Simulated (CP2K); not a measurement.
**C2H8FNSi (SMILES N[SiH2]CCF), run twice**

Wanted: the energy of C2H8FNSi, PM6.

The results are computed with CP2K 2026.2.

3 further runs of the same task are left out: 3 set aside as unsound or not needed.

## 1. The structure to begin with

The species is C2H8FNSi (13 atoms), meant as a singlet with charge 0. SMILES: `N[SiH2]CCF`. The shape comes from a force field and isn't a relaxed structure. This is one conformer, not always the lowest.

Bond lengths: N1–Si2 1.686 Å, Si2–C3 1.824 Å, C3–C4 1.502 Å, C4–F5 1.326 Å, N1–H6 1.002 Å, N1–H7 1.068 Å, Si2–H8 1.503 Å, Si2–H9 1.462 Å, C3–H10 1.123 Å, C3–H11 1.121 Å, C4–H12 1.064 Å, C4–H13 1.203 Å. Some angles: N1–Si2–C3 110.5°, Si2–C3–C4 117.9°, C3–C4–F5 112.8°, N1–Si2–H8 105.7°, N1–Si2–H9 106.8°, C3–Si2–H8 110.4°, C3–Si2–H9 111.5°, Si2–N1–H6 112.9°, Si2–N1–H7 107.5°, Si2–C3–H10 110.8°.

## 2. The input as first written

Contents of molecule.pdb:

```
HETATM    1 N    MOL A   1      -0.436   1.838   1.361  1.00  0.00           N
HETATM    2 Si   MOL A   1      -0.623   0.812   0.036  1.00  0.00          SI
HETATM    3 C    MOL A   1       0.458  -0.648   0.201  1.00  0.00           C
HETATM    4 C    MOL A   1       0.470  -1.643  -0.924  1.00  0.00           C
HETATM    5 F    MOL A   1       1.279  -2.669  -0.695  1.00  0.00           F
HETATM    6 H    MOL A   1       0.433   2.337   1.348  1.00  0.00           H
HETATM    7 H    MOL A   1      -1.128   2.643   1.243  1.00  0.00           H
HETATM    8 H    MOL A   1      -0.227   1.624  -1.165  1.00  0.00           H
HETATM    9 H    MOL A   1      -2.034   0.431  -0.007  1.00  0.00           H
HETATM   10 H    MOL A   1       0.278  -1.169   1.179  1.00  0.00           H
HETATM   11 H    MOL A   1       1.523  -0.319   0.320  1.00  0.00           H
HETATM   12 H    MOL A   1       0.677  -1.203  -1.870  1.00  0.00           H
HETATM   13 H    MOL A   1      -0.652  -2.069  -1.012  1.00  0.00           H
END
```

Contents of qs.inp:

```
&force_eval
   method Quickstep
   &dft
      &qs
         method GFN2
         eps_default 1.0E-10
         &se
            &coulomb
               cutoff [angstrom] 50
               rc_range [angstrom] 0
            &end
            &exchange
               cutoff [angstrom] 50
               rc_range [angstrom] 0
            &end
         &end
      &end
      &poisson
         periodic NONE
         poisson_solver ANALYTIC
      &end
      &scf
         scf_guess ATOMIC
         eps_scf 1.0E-07
         max_scf 40
         &ot
            minimizer DIIS
            preconditioner FULL_SINGLE_INVERSE
         &end
         &outer_scf
            eps_scf 1.0E-07
            max_scf 10
         &end
      &end
      &print
         &moments
            periodic F
            reference COM
            max_moment 1
         &end
         &mo_cubes
            nlumo 3
            nhomo -1
            write_cube F
         &end
         &hirshfeld OFF
         &end
      &end
   &end
   &subsys
      &cell
         abc 11.6 13.3 11.2
         periodic NONE
      &end
      &topology
         coord_file_name molecule.pdb
         coord_file_format PDB
         conn_file_format OFF
         &center_coordinates
         &end
      &end
   &end
&end

&global
   project_name qs
   run_type ENERGY
   print_level MEDIUM
&end
```

Run with:

```bash
$ OMP_NUM_THREADS=1 cp2k.psmp -i qs.inp -o qs.out
```

The log of the run:

```text
*******************************************************************************
 *   ___                                                                       *
 *  /   \                                                                      *
 * [ABORT]                                                                     *
 *  \___/                   invalid value for enumeration:GFN2                 *
 *    |                                                                        *
 *  O/|                                                                        *
 * /| |                                                                        *
 * / \                                     input/input_enumeration_types.F:215 *
 *******************************************************************************

 ===== Routine Calling Stack =====

            6 val_create_parsing
            5 section_vals_parse
            4 section_vals_parse
            3 section_vals_parse
            2 section_vals_parse
            1 read_input

Program received signal SIGABRT: Process abort signal.

Backtrace for this error:
#0  0x4c4f016bf957 in ???
#1  0x4c4f21f74cac in __pthread_kill_implementation
#2  0x4c4f21f1bfb7 in raise
#3  0x4c4f21f05d37 in abort
#4  0x4c4f01d92d83 in ???
#5  0x4c4f01d94297 in ???
#6  0x4c4f01d94497 in ???
#7  0x4c4f01ef226f in ???
#8  0x4c4f01f0183b in ???
#9  0x4c4f01f0367b in ???
#10  0x4c4f01f038f7 in ???
#11  0x4c4f01f038f7 in ???
#12  0x4c4f01f038f7 in ???
#13  0x4c4f017d9807 in ???
#14  0x4c4f02044e8b in ???
#15  0x4c4f02049d0b in ???
#16  0x4c4f01760db3 in ???
#17  0x4c4f0175ef13 in ???
#18  0x4c4f21f06573 in __libc_start_call_main
#19  0x4c4f21f06657 in __libc_start_main_impl
#20  0x4c4f0175f06f in ???
#21  0xffffffffffffffff in ???
```

It took 0.22 s on 1 thread of Arm Neoverse V1, shared host.

## 3. Diagnosis

The input was rejected.

The log says `\___/                   invalid value for enumeration:GFN2`. The cause is that the keyword for the method is given a word that it doesn't take.

## 4. Second attempt

molecule.pdb is that of step 2.

Contents of gas.inp:

```
&FORCE_EVAL
  METHOD QS
  &DFT
    CHARGE 0
    MULTIPLICITY 1
    &QS
      METHOD PM6
      EPS_DEFAULT 1.0E-10
      &SE
        &COULOMB
          CUTOFF [angstrom] 50
          RC_RANGE [angstrom] 0
        &END COULOMB
        &EXCHANGE
          CUTOFF [angstrom] 50
          RC_RANGE [angstrom] 0
        &END EXCHANGE
      &END SE
    &END QS
    &POISSON
      PERIODIC NONE
      POISSON_SOLVER ANALYTIC
    &END POISSON
    &SCF
      SCF_GUESS ATOMIC
      EPS_SCF 1.0E-07
      MAX_SCF 40
      &OT ON
        MINIMIZER DIIS
        PRECONDITIONER FULL_SINGLE_INVERSE
      &END OT
      &OUTER_SCF
        EPS_SCF 1.0E-07
        MAX_SCF 10
      &END OUTER_SCF
    &END SCF
    &PRINT
      &MOMENTS
        PERIODIC F
        REFERENCE COM
        MAX_MOMENT 1
      &END MOMENTS
      &MO_CUBES
        NLUMO 3
        NHOMO -1
        WRITE_CUBE F
      &END MO_CUBES
      &HIRSHFELD OFF
      &END HIRSHFELD
    &END PRINT
  &END DFT
  &SUBSYS
    &CELL
      ABC [angstrom] 11.6 13.3 11.2
      PERIODIC NONE
    &END CELL
    &TOPOLOGY
      COORD_FILE_NAME molecule.pdb
      COORD_FILE_FORMAT PDB
      CONN_FILE_FORMAT OFF
      &CENTER_COORDINATES
      &END CENTER_COORDINATES
    &END TOPOLOGY
  &END SUBSYS
&END FORCE_EVAL

&GLOBAL
  PROJECT_NAME gas
  RUN_TYPE ENERGY
  PRINT_LEVEL MEDIUM
&END GLOBAL
```

Run with:

```bash
$ OMP_NUM_THREADS=1 cp2k.psmp -i gas.inp -o gas.out
```

The log of the run:

```text
CP2K| version string:                                       CP2K version 2026.2
[...]
 GLOBAL| Method name                                                        CP2K
[...]
 GLOBAL| Run type                                                         ENERGY
[...]
                             - Atoms:                                         13
[...]
                             - Spherical basis functions:                     33
[...]
 Number of electrons:                                                         32
[...]
     1 OT DIIS     0.80E-01    0.0     0.27946052       -32.5361924167 -3.25E+01
[...]
    18 OT DIIS     0.80E-01    0.0     0.00000009       -39.6060961318 -2.12E-12
  *** SCF run converged in    18 steps ***
  Core-core repulsion energy [eV]:                           2297.56859749525984
  Core Hamiltonian energy [eV]:                             -1755.88941964960645
  Two-electron integral energy [eV]:                        -3238.83172549412484
  Electronic energy [eV]:                                   -3375.30528239666864
  Total energy [eV]:                                        -1077.73668490140881
  Atomic reference energy [eV]:                              1075.23147955436093
  Heat of formation [kcal/mol]:                               -57.77141231154536
[...]
 SE_DIPOLE| Moment [Debye]          0.32682282      -2.70914010       0.53476409
 SE_DIPOLE| Derivative [a.u.]       0.00000000       0.00000000       0.00000000
 *** WARNING in qs_scf_post_se.F:140 :: Printing of MO cube files not ***
 *** implemented for Semi-Empirical method.                           ***
 ENERGY| Total FORCE_EVAL ( QS ) energy [hartree]            -39.606096131775359
[...]
```

Run time: 0.76 s. Hardware: 1 thread of Arm Neoverse V1, shared host.

## 5. Results

Level: PM6.

| quantity | value |
| --- | --- |
| total energy | -39.60610 Eh |
| dipole moment | 2.78 D |
| heat of formation | -57.8 kcal/mol |
